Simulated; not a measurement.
# Ho2PbC: a trial structure relaxed, part 3 of 3

Aim: relax a trial structure of Ho2PbC and see where it ends.

DFT PBE, scalar-relativistic, plane waves, PAW; 4f electrons in the core of a trivalent norm-conserving potential. The steps go on from the part before.

## 4. Full relaxation

The end of the coarse run is made exact in the group found at a tolerance of 0.06 Å and reduced to its primitive cell.

Input file input.yaml:

```yaml
crystal:
  lattice:
    - [5.5383478303, 0.0, 0.0]
    - [-2.7691739151, 4.796349916, 0.0]
    - [0.0, 0.0, 4.6194150982]
  atoms:
    - { symbol: Ho, position: [0.3333333333, 0.6666666667, 0.0] }
    - { symbol: Ho, position: [0.6666666667, 0.3333333333, 0.0] }
    - { symbol: Pb, position: [0.0, 0.0, 0.0] }
    - { symbol: C, position: [0.0, 0.0, 0.5] }
basis:
  ecutwfc: 690
kpoints:
  mp_grid: { grid: [12, 12, 10] }
hamiltonian:
  xc: pbe
  pseudopotentials:
    kind: paw
    paw: { Ho: "pseudopotentials/pbe/nc/lanthanide_3plus/Ho.nc.paw" }
scf:
  occupations: { method: gaussian, width: 0.1 }
output:
  forces: true
  stress: true
  eigenvalues: true
relax:
  adjacent_minimum: "off"
  f_tol: 0.01
  max_steps: 80
  cell: { stress_tol: 0.05 }
```

Launch:

```console
$ dft run input.yaml --threads 1 --pin off --max-ram 2560MiB --backend cpu --events-out ev --progress --plain --runs-dir out
```

The log of the run:

```text
Warning: RAYON_NUM_THREADS=1 ignored (pool sized by the plan → 1); use --threads N
Ho: read from a norm-conserving record beside PAW files; such a site has no one-centre terms, and under a hybrid no exact exchange with its core (scaled_semilocal), whatever hamiltonian.pseudopotentials.frozen_core_exchange says
Engine: dft, x86_64-unknown-linux-gnu
Pseudopotentials: kind: paw
Pseudopotential: Ho, nc, valence charge 11, recommended cutoff 680.284656 eV (normal), <dir>
Pseudopotential: Pb, paw, valence charge 14, recommended cutoff 420 eV (normal), Pb.paw
Pseudopotential: C, paw, valence charge 4, recommended cutoff 420 eV (normal), C.paw
Functional definition: PBE
  parameter kappa = 0.804
  parameter beta = 0.06672455060314922
  exchange = pbe_x(kappa = kappa, mu = beta*pi^2/3)
  correlation = pbe_c(beta = beta)
Crystal: 4 atoms, lattice volume = 122.709 Å³
Basis set: ecut = 690 eV, 5017 PW (Γ), exchange–correlation on 96×96×80 points (8 copies of the dense FFT grid, shifted against one another)
Bands: 24, of which v1, the nominal top of the filled ones, is band 20 counted from 1 (19 counted from 0)
Symmetry: 24 space group operations
Space group: P6/mmm (ITA 191), of the structure as read, at distance tolerance 5.0e-5 Å
k-points: 114 of 1440
Non-local potential: Ho, projectors of the file, l = 0: 2, l = 1: 2, l = 2: 2, l = 3: 1
Non-local potential: Pb, projectors of the file, l = 0: 2, l = 1: 2, l = 2: 2, l = 3: 2
Non-local potential: C, projectors of the file, l = 0: 2, l = 1: 2, l = 2: 1
PAW form: soft (Blöchl's): semilocal exchange-correlation on the pseudo side does not see the compensation charge
PAW one-centre angular grid: Pb, 590 points (default); XC on 64 Gauss nodes
PAW one-centre angular grid: C, 110 points (default); XC on 64 Gauss nodes
Initial density: superposition of atomic densities (chi_scale 0.1, normalization cell, long waves kept (reshape's long-wave potential 0.00 eV rms))
Initial wavefunctions: pseudopotential atomic-orbital guess
Functional: x = pbe(κ = 0.804, μ = 0.2195149727645171), c = pbe(β = 0.06672455060314922)
SCF iter   1: F=—  HF=-14556.005234 eV  |F-HF|=—  |Δ(HF+E_count)|=         —  Δρ=6.29e-2  dr2=1.49e1  ethr=3.10e-3  ⟨swp⟩=5.8  Hψ=12805  notcnv=0
preconditioner: auto → Kerker (q_TF=auto, 2.263 Å⁻¹)  [metal: Δε(μ)=0.008 eV  Ē_g=8.179 eV  σ=0.100 eV  W_gap=0.05  n_scr=20 (ndim 8)  ℏωp=16.4 eV  f_vac=0.000  D(μ)=6.21/eV (n_scr^D=70)]
SCF iter   2: F=—  HF=-14553.939914 eV  |F-HF|=—  |Δ(HF+E_count)|=    2.07e0  Δρ=3.62e-2  dr2=2.78e0  ethr=3.10e-3  ⟨swp⟩=4.6  Hψ=7228  notcnv=0
SCF iter   3: F=—  HF=-14553.574148 eV  |F-HF|=—  |Δ(HF+E_count)|=   3.66e-1  Δρ=1.75e-2  dr2=6.36e-1  ethr=3.10e-3  ⟨swp⟩=2.6  Hψ=4631  notcnv=0
SCF iter   4: F=—  HF=-14553.455681 eV  |F-HF|=—  |Δ(HF+E_count)|=   1.18e-1  Δρ=3.46e-3  dr2=1.56e-2  ethr=1.59e-3  ⟨swp⟩=3.2  Hψ=4960  notcnv=0  defer=1
SCF iter   5: F=—  HF=-14553.454811 eV  |F-HF|=—  |Δ(HF+E_count)|=   8.71e-4  Δρ=8.49e-4  dr2=1.43e-3  ethr=3.90e-5  ⟨swp⟩=2.3  Hψ=4684  notcnv=0  defer=1
SCF iter   6: F=—  HF=-14553.454689 eV  |F-HF|=—  |Δ(HF+E_count)|=   1.22e-4  Δρ=4.14e-4  dr2=5.00e-4  ethr=3.57e-6  ⟨swp⟩=2.3  Hψ=4569  notcnv=0  defer=1
SCF iter   7: F=—  HF=-14553.454593 eV  |F-HF|=—  |Δ(HF+E_count)|=   9.63e-5  Δρ=1.36e-4  dr2=3.98e-5  ethr=1.25e-6  ⟨swp⟩=2.2  Hψ=3843  notcnv=0  defer=1
SCF iter   8: F=—  HF=-14553.454654 eV  |F-HF|=—  |Δ(HF+E_count)|=   6.12e-5  Δρ=3.35e-5  dr2=2.25e-6  ethr=9.94e-8  ⟨swp⟩=2.3  Hψ=4566  notcnv=0  defer=1
SCF iter   9: F=—  HF=-14553.454655 eV  |F-HF|=—  |Δ(HF+E_count)|=   5.79e-7  Δρ=9.37e-6  dr2=1.05e-7  ethr=5.61e-9  ⟨swp⟩=2.2  Hψ=4508  notcnv=0  defer=1
SCF iter  10: F=-14553.454655 eV  HF=-14553.454655 eV  |F-HF|=2.35e-9  |Δ(HF+E_count)|=   1.02e-8  Δρ=1.25e-6  dr2=3.93e-9  ethr=2.50e-10  ⟨swp⟩=9.7  Hψ=16213  notcnv=0
SCF 1 converged in 10 iterations: F = -14553.454655 eV  dr2 = 3.93e-9
relax step   1: F+E_penalty+E_count = -14553.45465450 eV  Δ(F+E_penalty+E_count) = +0.000e0 eV  max|allowed force component| = 1.018e-16 eV/Å  Δτ_max = 0.0000 Å  P = -0.076 GPa  Ω = 122.709 Å³  (10 SCF iters, dr2 threshold 1.00e-7 eV, accepted)
Crystal: 4 atoms, lattice volume = 122.644 Å³
Basis set: ecut = 690 eV, 4969 PW (Γ), exchange–correlation on 96×96×80 points (8 copies of the dense FFT grid, shifted against one another)
Initial density: handed on by an earlier stage of this run
Initial wavefunctions: those handed on with the density
iter 1 solved again at ethr=2.86e-5 eV; its pass at ethr=3.10e-3 eV (dr2=1.14e-2 eV) is discarded
SCF iter   1: F=—  HF=-14553.471074 eV  |F-HF|=—  |Δ(HF+E_count)|=         —  Δρ=2.05e-3  dr2=1.11e-2  ethr=2.86e-5  ⟨swp⟩=2.1  Hψ=19830  notcnv=0
preconditioner: auto → Kerker (q_TF=auto, 2.264 Å⁻¹)  [metal: Δε(μ)=0.004 eV  Ē_g=4.523 eV  σ=0.100 eV  W_gap=0.03  n_scr=26 (ndim 8)  ℏωp=12.5 eV  f_vac=0.000  D(μ)=4.60/eV (n_scr^D=32)]
SCF iter   2: F=—  HF=-14553.469606 eV  |F-HF|=—  |Δ(HF+E_count)|=   1.47e-3  Δρ=1.11e-3  dr2=3.36e-3  ethr=2.79e-5  ⟨swp⟩=1.5  Hψ=2821  notcnv=0
SCF iter   3: F=—  HF=-14553.468936 eV  |F-HF|=—  |Δ(HF+E_count)|=   6.70e-4  Δρ=2.42e-4  dr2=2.46e-4  ethr=8.39e-6  ⟨swp⟩=2.0  Hψ=3459  notcnv=0
SCF iter   4: F=—  HF=-14553.468999 eV  |F-HF|=—  |Δ(HF+E_count)|=   6.31e-5  Δρ=1.36e-4  dr2=4.42e-5  ethr=6.15e-7  ⟨swp⟩=2.9  Hψ=5183  notcnv=0
SCF iter   5: F=—  HF=-14553.468994 eV  |F-HF|=—  |Δ(HF+E_count)|=   4.80e-6  Δρ=3.97e-5  dr2=5.03e-6  ethr=1.10e-7  ⟨swp⟩=2.0  Hψ=3443  notcnv=0
SCF iter   6: F=—  HF=-14553.468994 eV  |F-HF|=—  |Δ(HF+E_count)|=   2.56e-7  Δρ=1.65e-5  dr2=8.56e-7  ethr=1.26e-8  ⟨swp⟩=2.0  Hψ=3890  notcnv=0
SCF iter   7: F=-14553.468994 eV  HF=-14553.468994 eV  |F-HF|=2.84e-9  |Δ(HF+E_count)|=   3.34e-8  Δρ=2.84e-6  dr2=1.13e-8  ethr=1.00e-9  ⟨swp⟩=8.6  Hψ=14501  notcnv=0
SCF 2 converged in 7 iterations: F = -14553.468994 eV  dr2 = 1.13e-8
relax step   2: F+E_penalty+E_count = -14553.46899359 eV  Δ(F+E_penalty+E_count) = -1.434e-2 eV  max|allowed force component| = 3.816e-17 eV/Å  Δτ_max = 0.0000 Å  P = -0.066 GPa  Ω = 122.644 Å³  energy of the carried Pulay correction = -3.480e-6 eV  (7 SCF iters, dr2 threshold 4.00e-7 eV, accepted)
Crystal: 4 atoms, lattice volume = 122.361 Å³
iter 1 solved again at ethr=6.28e-7 eV; its pass at ethr=3.10e-3 eV (dr2=2.51e-4 eV) is discarded
SCF iter   1: F=—  HF=-14553.469493 eV  |F-HF|=—  |Δ(HF+E_count)|=         —  Δρ=3.71e-4  dr2=3.53e-4  ethr=6.28e-7  ⟨swp⟩=3.0  Hψ=19724  notcnv=0
preconditioner: auto → Kerker (q_TF=auto, 2.264 Å⁻¹)  [metal: Δε(μ)=0.008 eV  Ē_g=4.531 eV  σ=0.100 eV  W_gap=0.04  n_scr=26 (ndim 8)  ℏωp=12.6 eV  f_vac=0.000  D(μ)=4.66/eV (n_scr^D=32)]
SCF iter   2: F=—  HF=-14553.469430 eV  |F-HF|=—  |Δ(HF+E_count)|=   6.25e-5  Δρ=2.34e-4  dr2=1.55e-4  ethr=6.28e-7  ⟨swp⟩=1.6  Hψ=2812  notcnv=0
SCF iter   3: F=—  HF=-14553.469451 eV  |F-HF|=—  |Δ(HF+E_count)|=   2.06e-5  Δρ=3.91e-5  dr2=2.59e-6  ethr=3.87e-7  ⟨swp⟩=2.0  Hψ=3558  notcnv=0
SCF iter   4: F=—  HF=-14553.469452 eV  |F-HF|=—  |Δ(HF+E_count)|=   1.09e-6  Δρ=1.55e-5  dr2=4.92e-7  ethr=6.48e-9  ⟨swp⟩=2.8  Hψ=5452  notcnv=0
iter 5 did not close the SCF: its close was put off for the readings that it lacked (scf_convergence_deferred on its scf_iter line)
SCF iter   5: F=-14553.469452 eV  HF=-14553.469452 eV  |F-HF|=1.01e-7  |Δ(HF+E_count)|=   4.54e-8  Δρ=7.61e-6  dr2=1.64e-7  ethr=1.23e-9  ⟨swp⟩=2.3  Hψ=4472  notcnv=0
SCF iter   6: F=-14553.469452 eV  HF=-14553.469452 eV  |F-HF|=2.88e-9  |Δ(HF+E_count)|=   2.98e-9  Δρ=2.64e-6  dr2=9.03e-9  ethr=4.10e-10  ⟨swp⟩=4.9  Hψ=12930  notcnv=0
the search or the solves at the SCF's close seem to have found levels that the self-consistency loop had missed (the run counts 1). By its estimate they hold under 1e-12 electrons; where the run keeps them, the occupations were computed again with them
SCF 3 converged in 6 iterations: F = -14553.469452 eV  dr2 = 9.03e-9
relax step   3: F+E_penalty+E_count = -14553.46945191 eV  Δ(F+E_penalty+E_count) = -4.583e-4 eV  max|allowed force component| = 6.129e-17 eV/Å  Δτ_max = 0.0000 Å  P = +0.028 GPa  Ω = 122.361 Å³  energy of the carried Pulay correction = +3.257e-6 eV  (6 SCF iters, dr2 threshold 2.49e-7 eV, accepted)
Initial wavefunctions: pseudopotential atomic-orbital guess (no wavefunctions were taken with the density)
iter 1 solved again at ethr=8.16e-7 eV; its pass at ethr=3.10e-3 eV (dr2=3.26e-4 eV) is discarded
SCF iter   1: F=—  HF=-14553.469404 eV  |F-HF|=—  |Δ(HF+E_count)|=         —  Δρ=9.80e-6  dr2=3.22e-8  ethr=8.16e-7  ⟨swp⟩=4.3  Hψ=23269  notcnv=0
eigensolver tolerance schedule: the retry pair's looser diagonalisation over-reported the residual by 10127.18 of it (diagonalisation noise at an unbounded share of the residual, at the tolerance the schedule requests for it); recorded, not acted on — ethr = c·dr2/N_el stays at c = 1.0e-1
preconditioner: auto → Kerker (q_TF=auto, 2.264 Å⁻¹)  [metal: Δε(μ)=0.009 eV  Ē_g=4.534 eV  σ=0.100 eV  W_gap=0.05  n_scr=26 (ndim 8)  ℏωp=12.6 eV  f_vac=0.000  D(μ)=4.66/eV (n_scr^D=32)]
SCF iter   2: F=—  HF=-14553.469467 eV  |F-HF|=—  |Δ(HF+E_count)|=   6.31e-5  Δρ=5.24e-6  dr2=9.07e-9  ethr=8.05e-11  ⟨swp⟩=4.5  Hψ=8680  notcnv=0
SCF iter   3: F=—  HF=-14553.469467 eV  |F-HF|=—  |Δ(HF+E_count)|=   4.65e-8  Δρ=2.21e-6  dr2=1.61e-9  ethr=2.27e-11  ⟨swp⟩=1.9  Hψ=3018  notcnv=0
SCF iter   4: F=—  HF=-14553.469467 eV  |F-HF|=—  |Δ(HF+E_count)|=   9.56e-9  Δρ=3.61e-7  dr2=3.12e-10  ethr=4.02e-12  ⟨swp⟩=2.1  Hψ=4813  notcnv=0
iter 5 did not close the SCF: its close was put off for the readings that it lacked (scf_convergence_deferred on its scf_iter line)
SCF iter   5: F=-14553.469467 eV  HF=-14553.469467 eV  |F-HF|=1.09e-11  |Δ(HF+E_count)|=  9.46e-11  Δρ=1.01e-7  dr2=3.54e-11  ethr=1.00e-12  ⟨swp⟩=1.8  Hψ=3108  notcnv=0
SCF iter   6: F=-14553.469467 eV  HF=-14553.469467 eV  |F-HF|=5.46e-12  |Δ(HF+E_count)|=  5.46e-12  Δρ=4.82e-8  dr2=6.48e-12  ethr=1.00e-12  ⟨swp⟩=5.8  Hψ=13654  notcnv=0
SCF 4 converged in 6 iterations: F = -14553.469467 eV  dr2 = 6.48e-12
relax step   4: F+E_penalty+E_count = -14553.46946732 eV  Δ(F+E_penalty+E_count) = -1.541e-5 eV  max|allowed force component| = 4.395e-17 eV/Å  Δτ_max = 0.0000 Å  P = +0.028 GPa  Ω = 122.361 Å³  stress off target by 3.19e-2 GPa  SCF on the basis re-selected at this cell (its energy is not comparable with the rows above)  (6 SCF iters)
basis re-selected at this cell: Δ(F+E_penalty+E_count) = -1.541e-5 eV, ΔP = +0.000 GPa vs the last step (what re-selecting the basis moved, of the pressure what is left beyond the Pulay correction that the steps carried, after the strain that the cell walked since its last selection, with what the two solves' SCF thresholds leave and, on support functions, any second-order correction that the steps lacked; it is no measure of the basis error at this ecutwfc). This SCF's stress stands 3.19e-2 GPa from its target on what of the cell is left free (relax.cell.stress_tol is 5.00e-2 GPa) and its largest allowed force component is 4.39e-17 eV/Å (relax.f_tol is 1.00e-2 eV/Å): within both
SCF converged after 6 iterations
Free energy (F): -14553.469467 eV
Harris-Foulkes:  -14553.469467 eV  (|F-HF|=5.46e-12)
Internal energy: -14553.446180 eV  (E = F + TS)
E sigma→0 (E₀):  -14553.457824 eV
Entropy (-TS):   -0.023287 eV (-5.822 meV/atom)
Fermi energy:    7.881648 eV
--- Per-component energies (eV) ---
  E_band       = -399.295019
  E_kinetic    = 958.867019
  E_local      = -2952.798250  (includes V_loc(G=0)·N_el)
  E_nonlocal   = 407.942124
  E_hartree    = 1063.817759
  E_xc         = -865.695481
  E_vxc        = -591.946967  (∫ρ·V_xc dr)
  E_paw        = -10509.109496  (= ΣΔE_a)
  E_vpaw       = -348.994523  (= ΣTr[D̂ρ^β])
  E_aug_tail   = -0.000001  (compensation charges beyond the density's cutoff)
  E_ewald      = -2656.469855
  E_smearing   = -0.023287  (= −TS)
  E_closure    = -0.000000  (closes the sum)
  Σ components = -14553.469467   (vs F -14553.469467, Δ=0.00e0)
--- Forces (eV/Å), atoms counted from 1 ---
  atom   1  Ho    -0.00000000    -0.00000000    -0.00000000
  atom   2  Ho     0.00000000     0.00000000     0.00000000
  atom   3  Pb     0.00000000     0.00000000     0.00000000
  atom   4  C     -0.00000000     0.00000000     0.00000000
  max |Σ_I F_I| component: 9.25e-18 eV/Å
--- Stress (GPa, compression-positive) ---
        0.026251      -0.000000      -0.000000
       -0.000000       0.026251      -0.000000
       -0.000000      -0.000000       0.031895
  P = ⅓ Tr σ = 0.0281 GPa (0.281 kbar)
--- Band table (eV; the first three rows and the last of 114) ---
  k-point 0: bands = ["-42.1119", "-42.0373", "-17.1045", "-17.1045", "-17.0007", "-16.8811", "-16.6109", "-16.6109", "-9.0100", "-8.6745", "-8.6745", "-8.6152", "-8.6152", "-3.2381", "2.9536", "4.3051", "5.0567", "5.0567", "6.3583", "8.8760", "8.8760", "8.9063", "8.9063", "9.1602"]
  k-point 1: bands = ["-42.1119", "-42.0373", "-17.1043", "-17.1043", "-17.0028", "-16.8827", "-16.6108", "-16.6108", "-8.9980", "-8.6745", "-8.6745", "-8.6171", "-8.6171", "-3.1827", "2.1530", "5.0908", "5.1202", "5.1202", "6.5571", "8.7641", "8.7641", "8.7885", "8.7885", "9.1642"]
  k-point 2: bands = ["-42.1118", "-42.0372", "-17.1038", "-17.1038", "-17.0081", "-16.8869", "-16.6104", "-16.6104", "-8.9665", "-8.6743", "-8.6743", "-8.6219", "-8.6219", "-3.0130", "1.0133", "5.3051", "5.3051", "6.0076", "7.2621", "8.3951", "8.3951", "8.5859", "8.5859", "9.1727"]
  k-point 113: bands = ["-42.0744", "-42.0744", "-17.1716", "-16.9603", "-16.9603", "-16.8584", "-16.8584", "-16.5376", "-8.8711", "-8.7002", "-8.7002", "-8.6341", "-8.6341", "-1.8212", "-1.1797", "5.7558", "5.7558", "6.4431", "6.4431", "7.7848", "8.0302", "8.6176", "8.6176", "9.9108"]
--- Relaxed structure (3 steps of the walk, 3 accepted, 1 SCFs on fresh bases) ---
  F+E_penalty+E_count = -14553.46946732 eV   max|allowed force component| = 4.395e-17 eV/Å   (the final SCF, on the basis selected at the relaxed cell)
  cell:  # Å, volume = 122.3605 Å³
    - [5.581393212969765, -2.9091952726323452e-11, 0.0]
    - [-2.7906966064596883, 4.833628310956413, 0.0]
    - [0.0, 0.0, 4.535503329901541]
  atoms:
    - { symbol: Ho, position: [0.33333333333333326, 0.6666666666666666, 0.0] }
    - { symbol: Ho, position: [0.6666666666666667, 0.33333333333333326, 0.0] }
    - { symbol: Pb, position: [3.988074647526032e-35, 5.2283951896911255e-37, 0.0] }
    - { symbol: C, position: [3.9890804802398435e-35, 2.7710494492881495e-35, 0.5] }
```

Wall time 6.4 min (1 thread of Intel Xeon at 2.50GHz (Skylake/Cascade Lake), shared host); peak memory 0.84 GiB.

Step by step:

| step | energy from step 1 (eV/cell) | largest force component (eV/Å) | pressure (GPa) | volume (Å³) |
| --- | --- | --- | --- | --- |
| 1 | 0.0000 | 0.0000 | -0.08 | 122.71 |
| 2 | -0.0143 | 0.0000 | -0.07 | 122.64 |
| 3 | -0.0148 | 0.0000 | 0.03 | 122.36 |
| 4 | -0.0148 | 0.0000 | 0.03 | 122.36 |

Step 1 is the start. Step 4 repeats the geometry before it on a plane-wave basis chosen anew for that cell, so its energy need not be comparable with the rows above.

|  | before | after | change |
| --- | --- | --- | --- |
| a (Å) | 5.538 | 5.581 | +0.8 % |
| b (Å) | 5.538 | 5.581 | +0.8 % |
| c (Å) | 4.619 | 4.536 | -1.8 % |
| volume (Å³/atom) | 30.68 | 30.59 | -0.3 % |
| shortest distance (Å) | 2.310 | 2.268 | -1.8 % |
| space group (0.01 Å) | P6/mmm | P6/mmm | same |

The run keeps the 24 symmetry operations of the start, so it could not have lowered the symmetry.

## 5. Outcome

What follows sums up all 3 parts. Changes of volume or cell count from the first structure of part 1.

```
                              quantity                                                                       value
symmetry at the end (tolerance 0.05 Å)                                                space group P6/mmm (No. 191)
                     conventional cell  a = 5.581 Å, b = 5.581 Å, c = 4.536 Å, α = 90.00°, β = 90.00°, γ = 120.00°
                                volume                                                               30.59 Å³/atom
              energy over the elements                                                               +1.66 eV/atom
                       gap on the mesh                                                                none (metal)
```

In words: The space group P6/mmm (No. 191) is kept, and the volume per atom grows by 13.6 % from the first guess. With a positive formation energy it can't be a ground state. No finished test with a distortion of lower symmetry is shown, so the end may be a saddle point. Spin-orbit coupling is left out for Ho, Pb. The lanthanide's 4f electrons sit in the core of its potential, so it is trivalent by construction and shows no f bands or moments.

